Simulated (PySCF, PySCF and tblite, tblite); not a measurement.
# C6H12O2: conformers and averaged spectra, part 3 of 4

PySCF and tblite. Atoms count from 0. Earlier steps stand in the parts before.

## (10) Shieldings, conformer 4: WP04/pcSseg-1 in tetrahydrofuran

What the job is given:

```
{"job": {"xc": "WP04", "basis": "pcSseg-1", "solvent": "tetrahydrofuran", "kind": "nmr", "pop": false}, "charge": 0, "multiplicity": 1}
C     -1.306118    -0.512882    -1.061221
C     -0.961012    -0.441076     0.424385
C     -1.750418     0.661027     1.125897
C      0.544970    -0.260010     0.678207
C      1.170947     1.041238     0.135098
O      2.429633     0.629391    -0.353230
C      2.221299    -0.666834    -0.818192
O      1.313384    -1.285192     0.053168
H     -1.133985     0.438940    -1.558795
H     -0.707064    -1.279918    -1.545553
H     -2.355744    -0.770131    -1.182001
H     -1.225254    -1.404667     0.872943
H     -2.817063     0.483688     1.013649
H     -1.516180     0.685699     2.187482
H     -1.518415     1.634248     0.699859
H      0.724569    -0.337411     1.760247
H      0.567861     1.461676    -0.679591
H      1.334619     1.796816     0.901768
H      1.809364    -0.651990    -1.848115
H      3.169458    -1.211932    -0.809043
```

Standard output:

```text
coarse grid: 16128 points
cycle   1  E = -394.9400961177  dE =  9.102e-01  |g| = 1.174e+00  |ddm| = 3.885e+00
cycle   2  E = -394.6395465057  dE =  3.005e-01  |g| = 1.718e+00  |ddm| = 2.086e+00
cycle   3  E = -395.1855843334  dE = -5.460e-01  |g| = 1.726e-01  |ddm| = 1.441e+00
cycle   4  E = -395.1906175850  dE = -5.033e-03  |g| = 6.569e-02  |ddm| = 1.497e-01
cycle   5  E = -395.1916480845  dE = -1.030e-03  |g| = 1.162e-02  |ddm| = 6.041e-02
cycle   6  E = -395.1916721740  dE = -2.409e-05  |g| = 4.859e-03  |ddm| = 1.184e-02
cycle   7  E = -395.1916765541  dE = -4.380e-06  |g| = 8.803e-04  |ddm| = 3.499e-03
final grid: 154128 points
cycle   8  E = -395.2967544783  dE = -9.385e-05  |g| = 1.446e-02  |ddm| = 4.797e-02
cycle   9  E = -395.2967021173  dE =  5.236e-05  |g| = 2.211e-02  |ddm| = 2.301e-02
cycle  10  E = -395.2967965570  dE = -9.444e-05  |g| = 1.866e-03  |ddm| = 1.431e-02
cycle  11  E = -395.2967972420  dE = -6.850e-07  |g| = 2.946e-04  |ddm| = 1.536e-03
cycle  12  E = -395.2967972602  dE = -1.822e-08  |g| = 7.101e-05  |ddm| = 3.115e-04
cycle  13  E = -395.2967972612  dE = -9.866e-10  |g| = 2.998e-05  |ddm| = 8.033e-05
converged SCF energy = -395.2967972612

GIAO shielding tensors (ppm)
atom      isotropic    diamagn.    paramagn.     s11        s22        s33       span
  0 C      158.428     250.540     -92.113    149.095    152.652    173.536     24.440
  1 C      136.942     249.780    -112.838    126.877    137.454    146.494     19.616
  2 C      155.898     249.498     -93.599    145.139    147.182    175.373     30.234
  3 C       88.666     251.366    -162.701     51.727     80.646    133.625     81.898
  4 C      103.915     252.868    -148.953     66.341     90.505    154.900     88.559
  5 O      244.254     399.305    -155.051    148.942    264.119    319.700    170.759
  6 C       72.304     244.521    -172.217     35.549     78.037    103.325     67.777
  7 O      234.009     403.216    -169.207    131.410    262.838    307.779    176.369
  8 H       31.166      33.461      -2.296     27.413     30.338     35.746      8.333
  9 H       30.706      32.866      -2.160     25.713     30.391     36.014     10.300
 10 H       31.121      30.379       0.743     26.946     28.666     37.752     10.806
 11 H       29.879      32.983      -3.105     26.989     27.929     34.718      7.729
 12 H       30.967      29.502       1.465     26.781     28.571     37.549     10.769
 13 H       31.040      30.980       0.060     26.861     28.711     37.547     10.686
 14 H       31.520      32.619      -1.099     27.542     30.937     36.082      8.539
 15 H       27.734      33.358      -5.624     23.921     27.320     31.962      8.042
 16 H       28.109      34.331      -6.223     23.280     29.208     31.839      8.559
 17 H       27.907      31.071      -3.164     23.612     27.831     32.277      8.665
 18 H       26.974      31.009      -4.035     22.717     26.132     32.074      9.357
 19 H       26.648      27.253      -0.604     22.437     25.152     32.356      9.919
```

Run time: 28 s. Hardware: 1 thread of Arm Neoverse V1, shared host; peak memory 1.1 GiB.

This run: HOMO -8.52 eV, LUMO 0.03 eV; dipole 2.14 D.

## (11) Single-point energy, conformer 4: B3LYP/def2-SVP in tetrahydrofuran

Changed since step 10:

```diff
@@ -1,2 +1,2 @@
-{"job": {"xc": "WP04", "basis": "pcSseg-1", "solvent": "tetrahydrofuran", "kind": "nmr", "pop": false}, "charge": 0, "multiplicity": 1}
+{"job": {"xc": "B3LYP", "basis": "def2-SVP", "solvent": "tetrahydrofuran", "kind": "sp"}, "charge": 0, "multiplicity": 1}
 C     -1.306118    -0.512882    -1.061221
```

Standard output:

```text
coarse grid: 16128 points
cycle   1  E = -385.7951905724  dE =  9.658e-01  |g| = 8.106e-01  |ddm| = 4.502e+00
cycle   2  E = -385.6795790174  dE =  1.156e-01  |g| = 1.134e+00  |ddm| = 1.870e+00
cycle   3  E = -385.9227084528  dE = -2.431e-01  |g| = 8.959e-02  |ddm| = 1.163e+00
cycle   4  E = -385.9240930143  dE = -1.385e-03  |g| = 3.839e-02  |ddm| = 1.143e-01
cycle   5  E = -385.9244555949  dE = -3.626e-04  |g| = 6.877e-03  |ddm| = 4.872e-02
cycle   6  E = -385.9244654665  dE = -9.872e-06  |g| = 2.249e-03  |ddm| = 9.346e-03
final grid: 154128 points
cycle   7  E = -386.0097966869  dE = -6.008e-05  |g| = 8.002e-03  |ddm| = 4.712e-02
cycle   8  E = -386.0097828141  dE =  1.387e-05  |g| = 1.152e-02  |ddm| = 1.933e-02
cycle   9  E = -386.0098111989  dE = -2.838e-05  |g| = 9.459e-04  |ddm| = 1.169e-02
cycle  10  E = -386.0098113790  dE = -1.801e-07  |g| = 2.128e-04  |ddm| = 1.200e-03
cycle  11  E = -386.0098113880  dE = -9.032e-09  |g| = 6.356e-05  |ddm| = 2.930e-04
cycle  12  E = -386.0098113887  dE = -7.202e-10  |g| = 2.726e-05  |ddm| = 8.682e-05
converged SCF energy = -386.0098113887
```

Run time: 11 s. Hardware: 1 thread of Arm Neoverse V1, shared host; peak memory 0.7 GiB.

This run: HOMO -6.93 eV, LUMO 1.53 eV; dipole 1.88 D.

## (12) Averages: properties at WP04/pcSseg-1 in tetrahydrofuran

What the job is given:

```
{"job": {"study": "conf", "smiles": "CC(C)[C@@H]1COCO1", "search": {"seed": 2997, "n_embed": 90, "ff_keep": 18, "window": 3.0, "nmax": 7, "temps": [220, 260, 298.15, 340, 380], "t_ref": 298.15, "order": 0.0005}, "level": {"nmr": {"xc": "WP04", "basis": "pcSseg-1", "solvent": "tetrahydrofuran"}, "sp": {"xc": "B3LYP", "basis": "def2-SVP", "solvent": "tetrahydrofuran"}}, "kind": "conf"}, "charge": 0, "multiplicity": 1}
C     -1.173961     1.293609     0.183345
C     -0.912676     0.201899    -0.850597
C     -1.948110    -0.915141    -0.758679
C      0.512146    -0.364753    -0.736959
C      0.917779    -0.892241     0.659113
O      1.811072     0.082367     1.151570
C      2.428931     0.600355     0.015778
O      1.457148     0.670711    -0.987950
H     -2.126656     1.776855    -0.019383
H     -1.204510     0.885684     1.190602
H     -0.387837     2.042309     0.136001
H     -0.969973     0.655988    -1.845696
H     -1.764672    -1.675627    -1.514381
H     -1.921957    -1.390326     0.219315
H     -2.944682    -0.509965    -0.914491
H      0.639443    -1.155579    -1.491458
H      0.088711    -0.976183     1.358697
H      1.422727    -1.864236     0.570267
H      2.809206     1.602091     0.230898
H      3.262723    -0.057137    -0.308630
```

Standard output:

```text
conformer  sym    E(xTB)   E(DFT)   G(298.15 K)  weight  dipole/D
    1     C1      0.000    0.268    0.080   0.3064    1.748
    2     C1      0.388    0.000    0.000   0.3509    1.672
    3     C1      0.337    0.103    0.167   0.2648    1.613
    4     C1      0.606    0.694    0.893   0.0778    1.875

mean shielding (ppm) by class
class atoms           220 K      260 K   298.15 K      340 K      380 K
  0 C  0             155.83    155.805    155.795    155.791    155.792
  1 C  1            135.433    135.419    135.413     135.41     135.41
  2 C  2             155.23    155.211    155.197    155.185    155.177
  3 C  3             87.873     87.862     87.855     87.851     87.848
  4 C  4            102.082    102.042    102.018    102.002    101.992
  5 O  5            244.354    244.468     244.55    244.619     244.67
  6 C  6             72.771     72.768     72.765     72.761     72.759
  7 O  7            232.587    232.517    232.464    232.418    232.384
  8 H  8,9,10        31.059     31.058     31.058     31.057     31.057
  9 H  11            30.307     30.305     30.303     30.301     30.298
 10 H  12,13,14      31.044     31.042     31.041      31.04      31.04
 11 H  15            27.973     27.977     27.978      27.98      27.98
 12 H  16            28.083     28.086     28.088      28.09     28.091
 13 H  17            28.025      28.02     28.017     28.013     28.011
 14 H  18            26.656     26.661     26.666      26.67     26.673
 15 H  19             26.93     26.927     26.924     26.921     26.918
```

The search (ETKDG and KDG, MMFF94s, GFN2-xTB) embedded 90 structures, kept 6 distinct ones after the force field and 4 after xTB; 4 were carried on (window 3.0 kcal/mol at the search's own energies). Energies: B3LYP/def2-SVP in tetrahydrofuran with D3(BJ).

The conformers at 298 K:

```
no.  group  mirror pair  ΔE xTB  ΔE DFT    ΔG  weight (%)  μ (D)  C0–C1–C3–O7 (°)     A, B, C (GHz)
  1     C1           no    0.00    0.27  0.08        30.6   1.75              179  3.96, 1.46, 1.14
  2     C1           no    0.39    0.00  0.00        35.1   1.67              -62  3.75, 1.48, 1.42
  3     C1           no    0.34    0.10  0.17        26.5   1.61               69  3.72, 1.54, 1.44
  4     C1           no    0.61    0.69  0.89         7.8   1.88              -56  3.74, 1.50, 1.33
```

Energies in kcal/mol. ΔG holds xTB vibrations and rotation, symmetry numbers and mirror pairs.

Weights (%) by temperature:

```csv
no.,220 K,260 K,298 K,340 K,380 K
2,38.5,36.6,35.1,33.8,32.8
1,29.0,30.0,30.6,31.2,31.5
3,27.2,26.8,26.5,26.1,25.8
4,5.2,6.6,7.8,8.9,9.9
```

How the weights hang on the way they are made:

```csv
scheme,2,1,3,4,mean μ (D)
DFT free energy,35,31,26,8,1.70
"DFT energy, symmetry counted",36,23,30,11,1.69
DFT energy alone,36,23,30,11,1.69
"xTB energy, symmetry counted",21,41,23,15,1.72
xTB free energy,20,52,19,10,1.72
lowest conformer only,100,0,0,0,1.67
equal weights,25,25,25,25,1.73
conformers found from three starts alone,0,80,0,20,1.77
```

Shifts against references run at the same level (¹H TMS 31.98, ¹³C TMS 175.8 ppm of shielding), by class of atoms, at 298 K:

```
        atoms                                    environment      no. 2      no. 1      no. 3    average
           C6                 sp3 carbon bearing two oxygens      102.8      102.6      103.7      103.0
           C3                             sp3 CH bonded to O       87.6       89.2       87.1       87.9
           C4                            sp3 CH2 bonded to O       71.0       75.7       75.8       73.8
           C1                                         sp3 CH       39.1       41.6       41.0       40.4
           C2                                  methyl carbon       20.9       23.0       17.7       20.6
           C0                                  methyl carbon       16.9       21.3       23.4       20.0
          H18  hydrogen on an sp3 carbon bearing two oxygens       5.36       5.31       5.36       5.31
          H19  hydrogen on an sp3 carbon bearing two oxygens       5.03       4.98       5.10       5.06
          H15              hydrogen on an sp3 CH bonded to O       4.16       3.69       4.07       4.00
          H17             hydrogen on an sp3 CH2 bonded to O       3.82       4.05       4.03       3.96
          H16             hydrogen on an sp3 CH2 bonded to O       3.98       3.79       3.90       3.89
          H11                          hydrogen on an sp3 CH       1.87       1.54       1.46       1.68
H12, H13, H14                    hydrogen on a methyl carbon       0.85       1.12       0.88       0.94
  H8, H9, H10                    hydrogen on a methyl carbon       0.87       0.86       1.05       0.92
           O7                                   ether oxygen  229.9 (σ)  223.4 (σ)  245.8 (σ)  232.5 (σ)
           O5                                   ether oxygen  241.9 (σ)  250.1 (σ)  241.8 (σ)  244.6 (σ)
```

Effective distances for nuclear Overhauser effects, ⟨r⁻⁶⟩^(−1/6) over all pairs of two classes (Å): H16···H17 1.79; H18···H19 1.80; H15···H17 2.33; H11···H15 2.57; H8···H11 2.59; H11···H12 2.60; H11···H16 2.71; H17···H19 2.82.

## (13) Shieldings, conformer 1: CAM-B3LYP/cc-pVDZ

What the job is given:

```
{"job": {"xc": "CAM-B3LYP", "basis": "cc-pVDZ", "kind": "nmr", "pop": false}, "charge": 0, "multiplicity": 1}
C      1.737301     1.128421    -0.450610
C      0.887085     0.233355     0.446980
C      1.690215    -0.980236     0.908652
C     -0.370320    -0.229974    -0.292460
C     -1.366198     0.900667    -0.654904
O     -2.608366     0.473479    -0.128705
C     -2.463349    -0.889442     0.153498
O     -1.141767    -1.084729     0.539532
H      1.187600     2.010496    -0.768969
H      2.625649     1.451838     0.085938
H      2.053230     0.582410    -1.337090
H      0.565164     0.797203     1.328386
H      2.050409    -1.543552     0.050502
H      2.546089    -0.663644     1.499611
H      1.063996    -1.630771     1.511850
H     -0.081682    -0.778355    -1.203992
H     -1.112307     1.850104    -0.178097
H     -1.437352     1.042879    -1.739417
H     -3.130129    -1.165237     0.973373
H     -2.700417    -1.494233    -0.747112
```

Standard output:

```text
coarse grid: 16128 points
cycle   1  E = -385.9670769224  dE =  1.387e+00  |g| = 8.055e-01  |ddm| = 7.821e+00
cycle   2  E = -385.9302550760  dE =  3.682e-02  |g| = 9.530e-01  |ddm| = 2.184e+00
cycle   3  E = -386.0922156205  dE = -1.620e-01  |g| = 5.746e-02  |ddm| = 1.151e+00
cycle   4  E = -386.0927837484  dE = -5.681e-04  |g| = 2.704e-02  |ddm| = 1.212e-01
cycle   5  E = -386.0929586676  dE = -1.749e-04  |g| = 5.943e-03  |ddm| = 5.505e-02
cycle   6  E = -386.0929665667  dE = -7.899e-06  |g| = 1.721e-03  |ddm| = 1.066e-02
final grid: 154128 points
cycle   7  E = -386.1153309194  dE = -2.758e-05  |g| = 4.632e-03  |ddm| = 3.843e-02
cycle   8  E = -386.1153311696  dE = -2.502e-07  |g| = 4.756e-03  |ddm| = 1.567e-02
cycle   9  E = -386.1153360198  dE = -4.850e-06  |g| = 5.930e-04  |ddm| = 7.196e-03
cycle  10  E = -386.1153360832  dE = -6.340e-08  |g| = 1.495e-04  |ddm| = 9.999e-04
cycle  11  E = -386.1153360878  dE = -4.608e-09  |g| = 3.815e-05  |ddm| = 2.802e-04
cycle  12  E = -386.1153360881  dE = -3.131e-10  |g| = 1.161e-05  |ddm| = 6.694e-05
converged SCF energy = -386.1153360881

GIAO shielding tensors (ppm)
atom      isotropic    diamagn.    paramagn.     s11        s22        s33       span
  0 C      177.532     246.666     -69.134    163.889    170.693    198.015     34.126
  1 C      158.694     245.076     -86.382    149.123    156.033    170.924     21.801
  2 C      176.033     245.723     -69.690    164.441    167.454    196.204     31.763
  3 C      113.498     248.871    -135.373     82.168    104.396    153.930     71.762
  4 C      128.966     250.957    -121.991     96.972    118.499    171.426     74.453
  5 O      275.290     396.027    -120.737    176.372    291.167    358.330    181.958
  6 C      104.233     245.042    -140.810     64.655    112.312    135.731     71.076
  7 O      248.747     394.393    -145.646    175.398    277.008    293.834    118.436
  8 H       31.052      31.981      -0.929     25.837     30.373     36.945     11.108
  9 H       30.776      29.373       1.404     26.566     28.463     37.300     10.734
 10 H       31.228      31.757      -0.529     28.190     28.977     36.517      8.327
 11 H       30.309      33.933      -3.624     27.878     28.888     34.161      6.284
 12 H       31.205      31.364      -0.160     28.190     28.869     36.555      8.364
 13 H       30.869      29.290       1.579     26.805     28.368     37.435     10.630
 14 H       29.958      31.199      -1.241     24.401     29.963     35.511     11.110
 15 H       28.434      35.271      -6.838     26.527     27.086     31.688      5.161
 16 H       28.150      33.336      -5.186     23.381     28.684     32.385      9.003
 17 H       27.913      31.745      -3.832     23.394     27.838     32.507      9.113
 18 H       26.540      28.672      -2.131     22.419     25.041     32.161      9.741
 19 H       26.883      29.647      -2.764     21.670     25.862     33.118     11.447
```

Wall time 31 s (1 thread of Arm Neoverse V1, shared host); peak memory 0.91 GiB.

In short: HOMO -8.71 eV, LUMO 2.75 eV; dipole 1.30 D.

## (14) Single-point energy, conformer 1: revPBE/cc-pVDZ

Changed since step 13:

```diff
@@ -1,2 +1,2 @@
-{"job": {"xc": "CAM-B3LYP", "basis": "cc-pVDZ", "kind": "nmr", "pop": false}, "charge": 0, "multiplicity": 1}
+{"job": {"xc": "revPBE", "basis": "cc-pVDZ", "kind": "sp"}, "charge": 0, "multiplicity": 1}
 C      1.737301     1.128421    -0.450610
```

Standard output:

```text
coarse grid: 16128 points
cycle   1  E = -386.0014199302  dE =  8.858e-01  |g| = 8.672e-01  |ddm| = 8.357e+00
cycle   2  E = -385.6766335543  dE =  3.248e-01  |g| = 1.529e+00  |ddm| = 3.639e+00
cycle   3  E = -386.1581189273  dE = -4.815e-01  |g| = 1.616e-01  |ddm| = 2.270e+00
cycle   4  E = -386.1630462504  dE = -4.927e-03  |g| = 6.489e-02  |ddm| = 3.242e-01
cycle   5  E = -386.1640222855  dE = -9.760e-04  |g| = 1.436e-02  |ddm| = 1.143e-01
cycle   6  E = -386.1640572099  dE = -3.492e-05  |g| = 7.728e-03  |ddm| = 2.811e-02
cycle   7  E = -386.1640689623  dE = -1.175e-05  |g| = 1.273e-03  |ddm| = 1.061e-02
cycle   8  E = -386.1640692330  dE = -2.707e-07  |g| = 5.483e-04  |ddm| = 2.339e-03
final grid: 154128 points
cycle   9  E = -386.1812970324  dE = -1.170e-05  |g| = 2.436e-02  |ddm| = 1.134e-01
cycle  10  E = -386.1810214609  dE =  2.756e-04  |g| = 4.415e-02  |ddm| = 9.444e-02
cycle  11  E = -386.1814215189  dE = -4.001e-04  |g| = 3.877e-03  |ddm| = 5.913e-02
cycle  12  E = -386.1814250351  dE = -3.516e-06  |g| = 4.243e-04  |ddm| = 6.790e-03
cycle  13  E = -386.1814250738  dE = -3.867e-08  |g| = 1.411e-04  |ddm| = 7.986e-04
cycle  14  E = -386.1814250774  dE = -3.614e-09  |g| = 5.248e-05  |ddm| = 2.394e-04
cycle  15  E = -386.1814250779  dE = -4.967e-10  |g| = 1.441e-05  |ddm| = 7.631e-05
converged SCF energy = -386.1814250779
```

Wall time 28 s (1 thread of Arm Neoverse V1, shared host); peak memory 0.48 GiB.

In short: HOMO -5.59 eV, LUMO 1.14 eV; dipole 1.16 D.

## (15) Shieldings, conformer 2: CAM-B3LYP/cc-pVDZ

What the job is given:

```
{"job": {"xc": "CAM-B3LYP", "basis": "cc-pVDZ", "kind": "nmr", "pop": false}, "charge": 0, "multiplicity": 1}
C     -1.173961     1.293609     0.183345
C     -0.912676     0.201899    -0.850597
C     -1.948110    -0.915141    -0.758679
C      0.512146    -0.364753    -0.736959
C      0.917779    -0.892241     0.659113
O      1.811072     0.082367     1.151570
C      2.428931     0.600355     0.015778
O      1.457148     0.670711    -0.987950
H     -2.126656     1.776855    -0.019383
H     -1.204510     0.885684     1.190602
H     -0.387837     2.042309     0.136001
H     -0.969973     0.655988    -1.845696
H     -1.764672    -1.675627    -1.514381
H     -1.921957    -1.390326     0.219315
H     -2.944682    -0.509965    -0.914491
H      0.639443    -1.155579    -1.491458
H      0.088711    -0.976183     1.358697
H      1.422727    -1.864236     0.570267
H      2.809206     1.602091     0.230898
H      3.262723    -0.057137    -0.308630
```

Standard output:

```text
coarse grid: 16128 points
cycle   1  E = -385.9661558075  dE =  1.386e+00  |g| = 8.047e-01  |ddm| = 7.820e+00
cycle   2  E = -385.9301288427  dE =  3.603e-02  |g| = 9.506e-01  |ddm| = 2.194e+00
cycle   3  E = -386.0913694157  dE = -1.612e-01  |g| = 5.825e-02  |ddm| = 1.157e+00
cycle   4  E = -386.0919500652  dE = -5.806e-04  |g| = 2.730e-02  |ddm| = 1.229e-01
cycle   5  E = -386.0921301379  dE = -1.801e-04  |g| = 5.812e-03  |ddm| = 5.600e-02
cycle   6  E = -386.0921380281  dE = -7.890e-06  |g| = 1.500e-03  |ddm| = 1.049e-02
final grid: 154128 points
cycle   7  E = -386.1148071013  dE = -2.918e-05  |g| = 4.804e-03  |ddm| = 4.087e-02
cycle   8  E = -386.1148074727  dE = -3.715e-07  |g| = 4.890e-03  |ddm| = 1.690e-02
cycle   9  E = -386.1148128245  dE = -5.352e-06  |g| = 5.822e-04  |ddm| = 7.651e-03
cycle  10  E = -386.1148128834  dE = -5.892e-08  |g| = 1.836e-04  |ddm| = 1.023e-03
cycle  11  E = -386.1148128900  dE = -6.602e-09  |g| = 4.157e-05  |ddm| = 3.073e-04
cycle  12  E = -386.1148128904  dE = -3.588e-10  |g| = 1.363e-05  |ddm| = 7.688e-05
converged SCF energy = -386.1148128904

GIAO shielding tensors (ppm)
atom      isotropic    diamagn.    paramagn.     s11        s22        s33       span
  0 C      182.917     247.280     -64.363    173.683    176.407    198.661     24.978
  1 C      162.022     244.885     -82.863    152.961    161.597    171.507     18.545
  2 C      177.895     246.353     -68.458    165.455    170.199    198.032     32.577
  3 C      116.628     249.376    -132.749     86.950    104.010    158.923     71.973
  4 C      133.996     250.539    -116.543     98.880    121.270    181.838     82.958
  5 O      267.312     395.467    -128.155    184.002    277.523    340.411    156.409
  6 C      104.082     244.505    -140.423     65.820    112.543    133.883     68.062
  7 O      256.146     396.189    -140.043    160.918    286.804    320.717    159.799
  8 H       31.098      29.929       1.169     26.706     28.537     38.050     11.344
  9 H       31.293      33.552      -2.259     27.487     30.459     35.933      8.445
 10 H       30.475      32.557      -2.082     25.060     30.658     35.708     10.648
 11 H       29.910      31.564      -1.655     26.624     28.012     35.094      8.469
 12 H       30.933      30.384       0.549     26.636     28.480     37.685     11.049
 13 H       31.387      32.510      -1.124     27.370     30.653     36.136      8.767
 14 H       30.760      28.942       1.818     26.512     28.338     37.430     10.918
 15 H       27.848      33.384      -5.537     24.139     27.305     32.098      7.959
 16 H       27.852      34.621      -6.769     24.154     28.349     31.054      6.899
 17 H       28.221      31.263      -3.042     23.054     27.117     34.493     11.440
 18 H       26.471      29.407      -2.936     22.693     24.675     32.045      9.352
 19 H       26.837      28.532      -1.695     21.409     25.398     33.703     12.294
```

It took 31 s on 1 thread of Arm Neoverse V1, shared host; peak memory 0.92 GiB.

In short: HOMO -8.67 eV, LUMO 2.62 eV; dipole 1.23 D.

(Part 3 of 4 ends here.)
